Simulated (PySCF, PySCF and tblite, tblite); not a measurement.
# C7H9N: a scan of pyramidal angle, part 3 of 4

PySCF and tblite. Atoms count from 0.

## 14. Couplings, coordinate held at 42: B3LYP/pcJ-1+6-31G*

The job: settings as JSON, then the geometry in Å.

```
{"job": {"kind": "j", "xc": "B3LYP", "basis": {"default": "6-31G*", "H": "pcJ-1", "N": "pcJ-1"}, "nuclei": ["H", "N"], "every": 2, "pop": false}, "charge": 0, "multiplicity": 1}
C      2.939299     0.050400    -0.733156
C      1.991332    -0.152065    -0.032292
C      0.826771    -0.368374     0.811566
C      0.194688     0.961409     1.124146
C     -0.929285     1.347279     0.546155
C     -1.663238     0.493295    -0.442340
N     -0.788102    -0.537192    -1.012840
C     -0.197913    -1.270853     0.108739
H      3.769555     0.217459    -1.351684
H      1.158367    -0.850309     1.740429
H      0.717851     1.593591     1.826505
H     -1.385735     2.298228     0.781192
H     -2.029194     1.115974    -1.265409
H     -2.545365     0.059135     0.064193
H     -1.446335    -1.205319    -1.413052
H      0.301016    -2.161644    -0.281895
H     -0.956669    -1.584618     0.845613
```

What it wrote:

```text
coarse grid: 14248 points
cycle   1  E = -326.7880534196  dE =  1.166e+00  |g| = 5.144e-01  |ddm| = 3.950e+00
cycle   2  E = -326.7808243785  dE =  7.229e-03  |g| = 5.577e-01  |ddm| = 1.170e+00
cycle   3  E = -326.8578036613  dE = -7.698e-02  |g| = 9.664e-02  |ddm| = 6.591e-01
cycle   4  E = -326.8594853584  dE = -1.682e-03  |g| = 3.111e-02  |ddm| = 1.010e-01
cycle   5  E = -326.8596881980  dE = -2.028e-04  |g| = 6.983e-03  |ddm| = 2.934e-02
cycle   6  E = -326.8596973208  dE = -9.123e-06  |g| = 2.301e-03  |ddm| = 8.546e-03
final grid: 137800 points
cycle   7  E = -326.8122704153  dE = -4.245e-05  |g| = 7.995e-03  |ddm| = 3.664e-02
cycle   8  E = -326.8122569835  dE =  1.343e-05  |g| = 1.092e-02  |ddm| = 1.738e-02
cycle   9  E = -326.8122853465  dE = -2.836e-05  |g| = 2.526e-03  |ddm| = 1.074e-02
cycle  10  E = -326.8122869426  dE = -1.596e-06  |g| = 5.187e-04  |ddm| = 2.538e-03
cycle  11  E = -326.8122870059  dE = -6.329e-08  |g| = 9.859e-05  |ddm| = 5.804e-04
cycle  12  E = -326.8122870081  dE = -2.201e-09  |g| = 3.656e-05  |ddm| = 1.316e-04
cycle  13  E = -326.8122870084  dE = -2.739e-10  |g| = 8.264e-06  |ddm| = 3.378e-05
converged SCF energy = -326.8122870084

Indirect spin-spin couplings (Hz)
  i      j    bonds     total        FC       PSO       DSO        SD
  6 N    9 H    3     -4.270    -4.359    -0.077     0.170    -0.005
  6 N   10 H    4      0.475     0.396    -0.095     0.156     0.017
  6 N   11 H    3     -2.846    -2.945    -0.068     0.173    -0.006
  6 N   12 H    2     -4.221    -4.189    -0.077     0.026     0.019
  6 N   13 H    2     -0.113    -0.092    -0.140     0.081     0.038
  6 N   14 H    1    -57.897   -54.472    -2.967    -0.371    -0.087
  6 N   15 H    2     -2.655    -2.634    -0.068     0.027     0.021
  6 N   16 H    2      0.270     0.283    -0.131     0.073     0.044
  8 H    9 H    4     -4.065    -3.532     0.989    -1.522         -
  8 H   10 H    5     -0.252     0.093     0.491    -0.836         -
  8 H   11 H    6     -0.418    -0.106     0.529    -0.840         -
  8 H   12 H    7     -0.254    -0.037     0.383    -0.600         -
  8 H   13 H    7     -0.438    -0.117     0.706    -1.027         -
  8 H   14 H    6     -0.258    -0.022     0.751    -0.987         -
  8 H   15 H    5     -0.228     0.111     0.338    -0.676         -
  8 H   16 H    5     -0.646    -0.196     0.887    -1.337         -
  9 H   10 H    3      6.383     6.257     0.196    -0.070         -
  9 H   11 H    4     -2.206    -1.657     1.108    -1.657         -
  9 H   12 H    5      0.328     0.845     1.263    -1.779         -
  9 H   13 H    5      3.304     3.592     0.692    -0.980         -
  9 H   14 H    4      0.667     1.023     1.628    -1.984         -
  9 H   15 H    3      1.877     1.939     0.320    -0.382         -
  9 H   16 H    3      3.739     3.558    -0.176     0.358         -
 10 H   11 H    3     10.969    11.398     0.066    -0.495         -
 10 H   12 H    4     -2.446    -1.871     1.102    -1.677         -
 10 H   13 H    4     -4.300    -3.732     1.036    -1.604         -
 10 H   14 H    5     -0.198     0.270     1.639    -2.107         -
 10 H   15 H    4      0.648     1.181     1.314    -1.846         -
 10 H   16 H    4     -0.848    -0.427     0.855    -1.276         -
 11 H   12 H    3      6.262     6.230     0.159    -0.127         -
 11 H   13 H    3      2.157     2.384     0.598    -0.824         -
 11 H   14 H    4      0.437     0.849     1.650    -2.062         -
 11 H   15 H    5     -0.268     0.312     1.305    -1.885         -
 11 H   16 H    5     -0.347     0.071     0.760    -1.178         -
 12 H   13 H    2    -17.002   -16.613     1.588    -1.977         -
 12 H   14 H    3      1.274     1.398     0.632    -0.755         -
 12 H   15 H    4      0.665     1.031     1.562    -1.928         -
 12 H   16 H    4     -0.975    -0.514     1.291    -1.752         -
 13 H   14 H    3      5.735     5.610    -0.318     0.443         -
 13 H   15 H    4     -0.943    -0.565     1.087    -1.465         -
 13 H   16 H    4      0.398    -0.088    -1.292     1.778         -
 14 H   15 H    3      4.148     4.111     0.063    -0.027         -
 14 H   16 H    3      2.036     2.060     0.128    -0.152         -
 15 H   16 H    2    -10.593   -10.178     1.470    -1.885         -
```

It took 36 s on 1 thread of Intel Xeon Platinum 8488C, shared host; peak memory 0.94 GiB.

This run: HOMO -6.36 eV, LUMO 0.39 eV; dipole 1.84 D.

## 15. Couplings, coordinate held at -0.1: B3LYP/pcJ-1+6-31G*

The job: settings as JSON, then the geometry in Å.

```
{"job": {"kind": "j", "xc": "B3LYP", "basis": {"default": "6-31G*", "H": "pcJ-1", "N": "pcJ-1"}, "nuclei": ["H", "N"], "every": 2, "pop": false}, "charge": 0, "multiplicity": 1}
C      2.856873     0.024845    -0.833365
C      1.948699    -0.157775    -0.075488
C      0.833037    -0.370022     0.828814
C      0.172732     0.949440     1.135254
C     -0.959907     1.332041     0.569132
C     -1.705673     0.499117    -0.432745
N     -0.955509    -0.657394    -0.810040
C     -0.211916    -1.326710     0.203946
H      3.658244     0.179194    -1.492049
H      1.223271    -0.808190     1.756397
H      0.682738     1.584967     1.846112
H     -1.419794     2.275275     0.829857
H     -1.916633     1.103962    -1.320081
H     -2.685620     0.227062     0.015394
H     -0.952657    -0.980358    -1.753598
H      0.283818    -2.200655    -0.220928
H     -0.880920    -1.663699     1.014649
```

What it wrote:

```text
coarse grid: 14248 points
cycle   1  E = -326.7869725570  dE =  1.215e+00  |g| = 5.191e-01  |ddm| = 3.986e+00
cycle   2  E = -326.7771878532  dE =  9.785e-03  |g| = 5.767e-01  |ddm| = 1.128e+00
cycle   3  E = -326.8573400322  dE = -8.015e-02  |g| = 8.856e-02  |ddm| = 6.456e-01
cycle   4  E = -326.8588109237  dE = -1.471e-03  |g| = 2.849e-02  |ddm| = 1.071e-01
cycle   5  E = -326.8589879801  dE = -1.771e-04  |g| = 6.609e-03  |ddm| = 2.976e-02
cycle   6  E = -326.8589962405  dE = -8.260e-06  |g| = 2.499e-03  |ddm| = 8.631e-03
final grid: 137800 points
cycle   7  E = -326.8113968096  dE = -3.963e-05  |g| = 7.885e-03  |ddm| = 3.724e-02
cycle   8  E = -326.8113757025  dE =  2.111e-05  |g| = 1.221e-02  |ddm| = 1.733e-02
cycle   9  E = -326.8114103892  dE = -3.469e-05  |g| = 3.032e-03  |ddm| = 1.143e-02
cycle  10  E = -326.8114127500  dE = -2.361e-06  |g| = 4.537e-04  |ddm| = 2.995e-03
cycle  11  E = -326.8114127908  dE = -4.079e-08  |g| = 1.913e-04  |ddm| = 5.735e-04
cycle  12  E = -326.8114127988  dE = -8.016e-09  |g| = 5.861e-05  |ddm| = 1.902e-04
cycle  13  E = -326.8114127997  dE = -8.135e-10  |g| = 1.576e-05  |ddm| = 6.926e-05
converged SCF energy = -326.8114127997

Indirect spin-spin couplings (Hz)
  i      j    bonds     total        FC       PSO       DSO        SD
  6 N    9 H    3     -4.134    -4.246    -0.053     0.166    -0.001
  6 N   10 H    4      0.308     0.225    -0.091     0.162     0.014
  6 N   11 H    3     -4.051    -4.179    -0.049     0.180    -0.002
  6 N   12 H    2      0.429     0.539    -0.146     0.036    -0.000
  6 N   13 H    2     -0.699    -0.671    -0.124     0.048     0.048
  6 N   14 H    1   -106.961  -103.132    -2.902    -0.456    -0.472
  6 N   15 H    2      0.864     0.947    -0.115     0.030     0.002
  6 N   16 H    2     -0.535    -0.496    -0.104     0.031     0.034
  8 H    9 H    4     -4.057    -3.518     0.979    -1.518         -
  8 H   10 H    5     -0.251     0.101     0.513    -0.865         -
  8 H   11 H    6     -0.447    -0.132     0.531    -0.846         -
  8 H   12 H    7     -0.260    -0.059     0.297    -0.498         -
  8 H   13 H    7     -0.497    -0.182     0.691    -1.005         -
  8 H   14 H    6     -0.263    -0.056     0.201    -0.408         -
  8 H   15 H    5     -0.230     0.104     0.321    -0.654         -
  8 H   16 H    5     -0.836    -0.391     0.884    -1.329         -
  9 H   10 H    3      7.204     7.037     0.117     0.049         -
  9 H   11 H    4     -2.034    -1.496     1.093    -1.631         -
  9 H   12 H    5      0.845     1.357     1.238    -1.750         -
  9 H   13 H    5      4.113     4.451     0.815    -1.152         -
  9 H   14 H    4     -0.243     0.152     1.730    -2.125         -
  9 H   15 H    3      1.221     1.308     0.392    -0.479         -
  9 H   16 H    3      3.443     3.206    -0.210     0.447         -
 10 H   11 H    3     11.339    11.752     0.022    -0.436         -
 10 H   12 H    4     -3.347    -2.781     1.072    -1.638         -
 10 H   13 H    4     -3.786    -3.236     1.049    -1.599         -
 10 H   14 H    5     -0.377     0.069     1.566    -2.012         -
 10 H   15 H    4      0.688     1.218     1.313    -1.843         -
 10 H   16 H    4     -0.846    -0.465     0.803    -1.184         -
 11 H   12 H    3      5.040     5.078     0.297    -0.335         -
 11 H   13 H    3      2.441     2.529     0.422    -0.510         -
 11 H   14 H    4      1.255     1.673     1.677    -2.095         -
 11 H   15 H    5     -0.311     0.262     1.296    -1.869         -
 11 H   16 H    5     -0.435    -0.032     0.744    -1.147         -
 12 H   13 H    2    -19.521   -19.155     1.577    -1.944         -
 12 H   14 H    3      6.552     6.425     0.244    -0.117         -
 12 H   16 H    4     -1.202    -0.740     1.409    -1.872         -
 13 H   14 H    3     -0.699    -0.465     2.010    -2.243         -
 13 H   15 H    4     -0.737    -0.359     1.232    -1.609         -
 13 H   16 H    4      0.887     0.685    -0.624     0.826         -
 14 H   15 H    3      8.161     8.000     0.105     0.056         -
 14 H   16 H    3      3.260     3.547     2.561    -2.848         -
 15 H   16 H    2    -13.482   -13.062     1.481    -1.901         -
```

Wall time 35 s (1 thread of Intel Xeon Platinum 8488C, shared host); peak memory 0.97 GiB.

In short: HOMO -5.46 eV, LUMO 0.58 eV; dipole 0.80 D.

## 16. Couplings, coordinate held at -42.2: B3LYP/pcJ-1+6-31G*

The job: settings as JSON, then the geometry in Å.

```
{"job": {"kind": "j", "xc": "B3LYP", "basis": {"default": "6-31G*", "H": "pcJ-1", "N": "pcJ-1"}, "nuclei": ["H", "N"], "every": 2, "pop": false}, "charge": 0, "multiplicity": 1}
C      2.792405    -0.046418    -0.888269
C      1.912109    -0.219163    -0.095800
C      0.791719    -0.387653     0.816267
C      0.173940     0.960975     1.084164
C     -0.973419     1.315533     0.531669
C     -1.742152     0.418257    -0.393997
N     -0.994342    -0.734453    -0.907803
C     -0.264458    -1.331849     0.211284
H      3.587074     0.086452    -1.559932
H      1.169229    -0.816079     1.752850
H      0.726843     1.629350     1.728930
H     -1.422206     2.277377     0.736110
H     -2.103283     0.995724    -1.250811
H     -2.629017     0.036564     0.131847
H     -0.241893    -0.302130    -1.448456
H      0.218737    -2.244927    -0.149427
H     -0.988870    -1.606995     0.984117
```

What it wrote:

```text
coarse grid: 14248 points
cycle   1  E = -326.7991879924  dE =  1.154e+00  |g| = 4.915e-01  |ddm| = 3.924e+00
cycle   2  E = -326.8038970032  dE = -4.709e-03  |g| = 4.883e-01  |ddm| = 1.029e+00
cycle   3  E = -326.8619670773  dE = -5.807e-02  |g| = 1.007e-01  |ddm| = 5.322e-01
cycle   4  E = -326.8635403897  dE = -1.573e-03  |g| = 5.098e-02  |ddm| = 1.181e-01
cycle   5  E = -326.8640927338  dE = -5.523e-04  |g| = 2.037e-02  |ddm| = 5.677e-02
cycle   6  E = -326.8641870986  dE = -9.436e-05  |g| = 5.817e-03  |ddm| = 2.084e-02
cycle   7  E = -326.8641948529  dE = -7.754e-06  |g| = 7.586e-04  |ddm| = 5.391e-03
final grid: 137800 points
cycle   8  E = -326.8164893336  dE = -4.695e-05  |g| = 6.565e-03  |ddm| = 3.168e-02
cycle   9  E = -326.8164854120  dE =  3.922e-06  |g| = 7.693e-03  |ddm| = 1.351e-02
cycle  10  E = -326.8165005150  dE = -1.510e-05  |g| = 1.144e-03  |ddm| = 8.077e-03
cycle  11  E = -326.8165007331  dE = -2.181e-07  |g| = 6.564e-04  |ddm| = 1.443e-03
cycle  12  E = -326.8165008369  dE = -1.037e-07  |g| = 1.464e-04  |ddm| = 6.305e-04
cycle  13  E = -326.8165008419  dE = -5.022e-09  |g| = 4.697e-05  |ddm| = 1.774e-04
cycle  14  E = -326.8165008424  dE = -4.843e-10  |g| = 1.500e-05  |ddm| = 4.933e-05
converged SCF energy = -326.8165008424

Indirect spin-spin couplings (Hz)
  i      j    bonds     total        FC       PSO       DSO        SD
  6 N    9 H    3     -0.506    -0.607    -0.060     0.179    -0.017
  6 N   10 H    4     -0.620    -0.722    -0.094     0.172     0.023
  6 N   11 H    3     -0.467    -0.609    -0.030     0.185    -0.013
  6 N   12 H    2     -3.275    -3.204    -0.130     0.034     0.025
  6 N   13 H    2     -2.785    -2.702    -0.113     0.022     0.008
  6 N   14 H    1    -57.263   -53.993    -2.790    -0.411    -0.069
  6 N   15 H    2     -4.087    -4.070    -0.063     0.021     0.025
  6 N   16 H    2     -2.003    -1.883    -0.138     0.022    -0.005
  8 H    9 H    4     -3.988    -3.454     0.996    -1.530         -
  8 H   10 H    5     -0.246     0.100     0.498    -0.844         -
  8 H   11 H    6     -0.440    -0.128     0.533    -0.845         -
  8 H   12 H    7     -0.227    -0.014     0.366    -0.579         -
  8 H   13 H    7     -0.438    -0.112     0.712    -1.037         -
  8 H   14 H    6     -0.242     0.007    -0.387     0.139         -
  8 H   15 H    5     -0.219     0.122     0.341    -0.682         -
  8 H   16 H    5     -0.682    -0.221     0.893    -1.353         -
  9 H   10 H    3      6.578     6.453     0.192    -0.067         -
  9 H   11 H    4     -2.289    -1.735     1.102    -1.656         -
  9 H   13 H    5      3.417     3.727     0.726    -1.035         -
  9 H   14 H    4     -0.705    -0.190     1.178    -1.693         -
  9 H   15 H    3      1.327     1.386     0.326    -0.385         -
  9 H   16 H    3      4.609     4.440    -0.132     0.302         -
 10 H   11 H    3     11.163    11.599     0.063    -0.500         -
 10 H   12 H    4     -2.369    -1.796     1.088    -1.662         -
 10 H   13 H    4     -4.034    -3.460     1.052    -1.626         -
 10 H   14 H    5     -0.211     0.274     0.654    -1.139         -
 10 H   15 H    4      1.152     1.682     1.307    -1.837         -
 10 H   16 H    4     -0.823    -0.400     0.857    -1.281         -
 11 H   12 H    3      5.258     5.235     0.188    -0.166         -
 11 H   13 H    3      2.148     2.354     0.596    -0.802         -
 11 H   14 H    4     -1.072    -0.601     0.845    -1.316         -
 11 H   16 H    5     -0.361     0.060     0.751    -1.171         -
 12 H   13 H    2    -19.835   -19.451     1.573    -1.957         -
 12 H   14 H    3      3.908     3.799    -0.083     0.192         -
 12 H   15 H    4      0.329     0.687     1.557    -1.916         -
 12 H   16 H    4     -0.379     0.081     1.331    -1.791         -
 13 H   14 H    3     12.790    13.252     2.855    -3.318         -
 13 H   15 H    4     -0.660    -0.296     1.143    -1.507         -
 13 H   16 H    4      0.158    -0.279    -1.172     1.610         -
 14 H   15 H    3      1.309     1.305     0.428    -0.424         -
 14 H   16 H    3     13.688    14.168     2.806    -3.286         -
 15 H   16 H    2    -14.069   -13.645     1.473    -1.897         -
```

It took 36 s on 1 thread of Intel Xeon Platinum 8488C, shared host; peak memory 0.95 GiB.

Key values: HOMO -6.35 eV, LUMO 0.29 eV; dipole 1.38 D.

## 17. Couplings, coordinate held at 25.5: B3LYP/pcJ-1+6-31G*

The job: settings as JSON, then the geometry in Å.

```
{"job": {"kind": "j", "xc": "B3LYP", "basis": {"default": "6-31G*", "H": "pcJ-1", "N": "pcJ-1"}, "nuclei": ["H", "N"], "every": 2, "pop": false}, "charge": 0, "multiplicity": 1}
C      2.883988     0.061492    -0.791861
C      1.958641    -0.137874    -0.060235
C      0.830301    -0.369734     0.827056
C      0.177392     0.947791     1.148344
C     -0.939235     1.341561     0.560984
C     -1.666244     0.516451    -0.454702
N     -0.861914    -0.596858    -0.885952
C     -0.194022    -1.310364     0.168397
H      3.694915     0.230174    -1.435571
H      1.208441    -0.830792     1.748723
H      0.681400     1.571985     1.872149
H     -1.398820     2.288099     0.808364
H     -1.897483     1.134070    -1.328721
H     -2.635977     0.206179    -0.008343
H     -1.296123    -1.177876    -1.587166
H      0.317628    -2.176012    -0.257957
H     -0.890464    -1.667312     0.952812
```

What it wrote:

```text
coarse grid: 14248 points
cycle   1  E = -326.7902332636  dE =  1.200e+00  |g| = 5.213e-01  |ddm| = 3.968e+00
cycle   2  E = -326.7796980428  dE =  1.054e-02  |g| = 5.787e-01  |ddm| = 1.174e+00
cycle   3  E = -326.8612615094  dE = -8.156e-02  |g| = 9.322e-02  |ddm| = 6.707e-01
cycle   4  E = -326.8628437285  dE = -1.582e-03  |g| = 3.063e-02  |ddm| = 1.052e-01
cycle   5  E = -326.8630273105  dE = -1.836e-04  |g| = 1.091e-02  |ddm| = 3.102e-02
cycle   6  E = -326.8630447940  dE = -1.748e-05  |g| = 6.953e-03  |ddm| = 1.349e-02
cycle   7  E = -326.8630567217  dE = -1.193e-05  |g| = 8.856e-04  |ddm| = 6.620e-03
cycle   8  E = -326.8630569061  dE = -1.844e-07  |g| = 2.669e-04  |ddm| = 1.086e-03
final grid: 137800 points
cycle   9  E = -326.8152644733  dE = -4.297e-05  |g| = 6.219e-03  |ddm| = 3.461e-02
cycle  10  E = -326.8152592021  dE =  5.271e-06  |g| = 7.809e-03  |ddm| = 1.399e-02
cycle  11  E = -326.8152743286  dE = -1.513e-05  |g| = 1.484e-03  |ddm| = 8.710e-03
cycle  12  E = -326.8152747715  dE = -4.430e-07  |g| = 6.344e-04  |ddm| = 1.629e-03
cycle  13  E = -326.8152748657  dE = -9.416e-08  |g| = 1.775e-04  |ddm| = 6.323e-04
cycle  14  E = -326.8152748729  dE = -7.227e-09  |g| = 5.192e-05  |ddm| = 1.936e-04
cycle  15  E = -326.8152748735  dE = -5.842e-10  |g| = 1.561e-05  |ddm| = 5.844e-05
converged SCF energy = -326.8152748735

Indirect spin-spin couplings (Hz)
  i      j    bonds     total        FC       PSO       DSO        SD
  6 N    9 H    3     -5.484    -5.580    -0.069     0.167    -0.001
  6 N   10 H    4      0.545     0.473    -0.101     0.159     0.015
  6 N   11 H    3     -4.066    -4.170    -0.066     0.177    -0.007
  6 N   12 H    2     -2.390    -2.358    -0.072     0.025     0.014
  6 N   13 H    2      0.393     0.439    -0.138     0.070     0.021
  6 N   14 H    1    -83.316   -79.669    -2.916    -0.419    -0.311
  6 N   15 H    2     -0.820    -0.778    -0.076     0.024     0.010
  6 N   16 H    2      0.571     0.605    -0.123     0.060     0.029
  8 H    9 H    4     -4.026    -3.490     0.979    -1.514         -
  8 H   10 H    5     -0.256     0.094     0.511    -0.862         -
  8 H   11 H    6     -0.417    -0.103     0.530    -0.843         -
  8 H   12 H    7     -0.270    -0.067     0.314    -0.518         -
  8 H   13 H    7     -0.476    -0.159     0.699    -1.015         -
  8 H   14 H    6     -0.276    -0.052     0.563    -0.786         -
  8 H   15 H    5     -0.235     0.101     0.323    -0.658         -
  8 H   16 H    5     -0.709    -0.266     0.887    -1.330         -
  9 H   10 H    3      6.980     6.821     0.137     0.022         -
  9 H   11 H    4     -1.893    -1.348     1.111    -1.655         -
  9 H   12 H    5      0.673     1.187     1.256    -1.769         -
  9 H   13 H    5      3.420     3.750     0.800    -1.130         -
  9 H   14 H    4      1.019     1.376     1.768    -2.126         -
  9 H   15 H    3      1.638     1.718     0.360    -0.441         -
  9 H   16 H    3      3.558     3.349    -0.200     0.409         -
 10 H   11 H    3     11.147    11.567     0.046    -0.466         -
 10 H   12 H    4     -3.153    -2.583     1.085    -1.655         -
 10 H   13 H    4     -4.046    -3.489     1.043    -1.600         -
 10 H   14 H    5     -0.222     0.220     1.697    -2.138         -
 10 H   15 H    4      0.528     1.058     1.315    -1.845         -
 10 H   16 H    4     -0.838    -0.448     0.815    -1.204         -
 11 H   12 H    3      5.385     5.403     0.252    -0.269         -
 11 H   13 H    3      2.572     2.703     0.450    -0.581         -
 11 H   14 H    4      1.469     1.866     1.741    -2.137         -
 11 H   15 H    5     -0.251     0.322     1.301    -1.874         -
 11 H   16 H    5     -0.386     0.023     0.759    -1.168         -
 12 H   13 H    2    -18.293   -17.929     1.579    -1.943         -
 12 H   14 H    3      2.176     2.182     0.609    -0.615         -
 12 H   15 H    4     -0.178     0.159     1.512    -1.849         -
 12 H   16 H    4     -1.328    -0.872     1.378    -1.834         -
 13 H   14 H    3      1.901     1.972     0.769    -0.841         -
 13 H   15 H    4     -0.774    -0.399     1.197    -1.573         -
 13 H   16 H    4      0.924     0.670    -0.728     0.982         -
 14 H   15 H    3      5.879     5.765     0.134    -0.020         -
 14 H   16 H    3     -0.922    -0.734     1.307    -1.495         -
 15 H   16 H    2    -11.289   -10.886     1.471    -1.874         -
```

Run time: 36 s. Hardware: 1 thread of Intel Xeon Platinum 8488C, shared host; peak memory 0.96 GiB.

In short: HOMO -5.80 eV, LUMO 0.53 eV; dipole 1.40 D.

(Part 3 of 4 ends here.)
